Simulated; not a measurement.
# CH9ClSi2: the cost of one run

Computed with an electronic-structure code, Gaussian basis. Level: PBE0-D4, def2-SVP first, then def2-TZVP.

152 further runs of the same task are left out: 152 set aside as unsound or not needed.

## Step 1: The starting structure

The guess: 13 atoms, charge 0, spin multiplicity 1.

Atoms are counted from 1 here; the program's logs count them from 0.

Bond lengths: Si1–H3 1.455 Å, Si1–H4 1.485 Å, Si1–H5 1.455 Å, C2–H11 1.085 Å, C2–H12 1.098 Å, C2–H13 1.097 Å, Si6–H8 1.455 Å, Si6–H9 1.485 Å, Si6–H10 1.455 Å. Angles: H3–Si1–H4 100.6°, H3–Si1–H5 119.2°, H4–Si1–H5 104.2°, H11–C2–H12 107.4°, H11–C2–H13 107.4°, H12–C2–H13 96.9°, H8–Si6–H9 100.6°, H8–Si6–H10 119.2°, H9–Si6–H10 104.2°.

Geometry (Å):

```xyz
13
CH9ClSi2
Si   -0.4218    1.2556    0.8180
C    -0.3700    0.1432   -1.0478
H    -0.4457    0.6918    2.1591
H    -1.8752    1.4232    0.5658
H     0.1308    2.5862    0.6179
Si    0.6109   -1.4293    0.0863
Cl    1.8808    0.5061    0.7975
H     0.4686   -1.6839    1.5118
H    -0.4288   -2.3382   -0.4588
H     1.8326   -1.8390   -0.5884
H    -1.3820   -0.1889   -1.2572
H    -0.2857    1.1794   -1.3996
H     0.2856   -0.3063   -1.8045
```

Distances that are to change: Si1–Cl7 2.42 Å, C2–Si6 2.17 Å, Si1–C2 2.17 Å, Si6–Cl7 2.42 Å.

## Step 2: Relaxing the guess with the reacting distances held

File hold/in.yaml:

```yaml
crystal:
  periodic: [false, false, false]
  atoms:
    - {symbol: Si, position_ang: [-0.421800, 1.255600, 0.818000]}
    - {symbol: C, position_ang: [-0.370000, 0.143200, -1.047800]}
    - {symbol: H, position_ang: [-0.445700, 0.691800, 2.159100]}
    - {symbol: H, position_ang: [-1.875200, 1.423200, 0.565800]}
    - {symbol: H, position_ang: [0.130800, 2.586200, 0.617900]}
    - {symbol: Si, position_ang: [0.610900, -1.429300, 0.086300]}
    - {symbol: Cl, position_ang: [1.880800, 0.506100, 0.797500]}
    - {symbol: H, position_ang: [0.468600, -1.683900, 1.511800]}
    - {symbol: H, position_ang: [-0.428800, -2.338200, -0.458800]}
    - {symbol: H, position_ang: [1.832600, -1.839000, -0.588400]}
    - {symbol: H, position_ang: [-1.382000, -0.188900, -1.257200]}
    - {symbol: H, position_ang: [-0.285700, 1.179400, -1.399600]}
    - {symbol: H, position_ang: [0.285600, -0.306300, -1.804500]}
basis:
  gaussian: {orbitals: def2-SVP}
hamiltonian: {xc: pbe0, dispersion: d4}
relax: {f_tol: 0.04, max_steps: 150, escape_saddle: false, constraints: [{distance: [0, 6]}, {distance: [1, 5]}, {distance: [0, 1]}, {distance: [5, 6]}]}
```

Started as:

```sh
dft run in.yaml --threads 8 --pin off --events-out ev --progress --plain --max-ram 19148MiB
```

**Question.** How long does this run take on 8 threads of Arm Neoverse V2, shared host?

About 5.5 s.
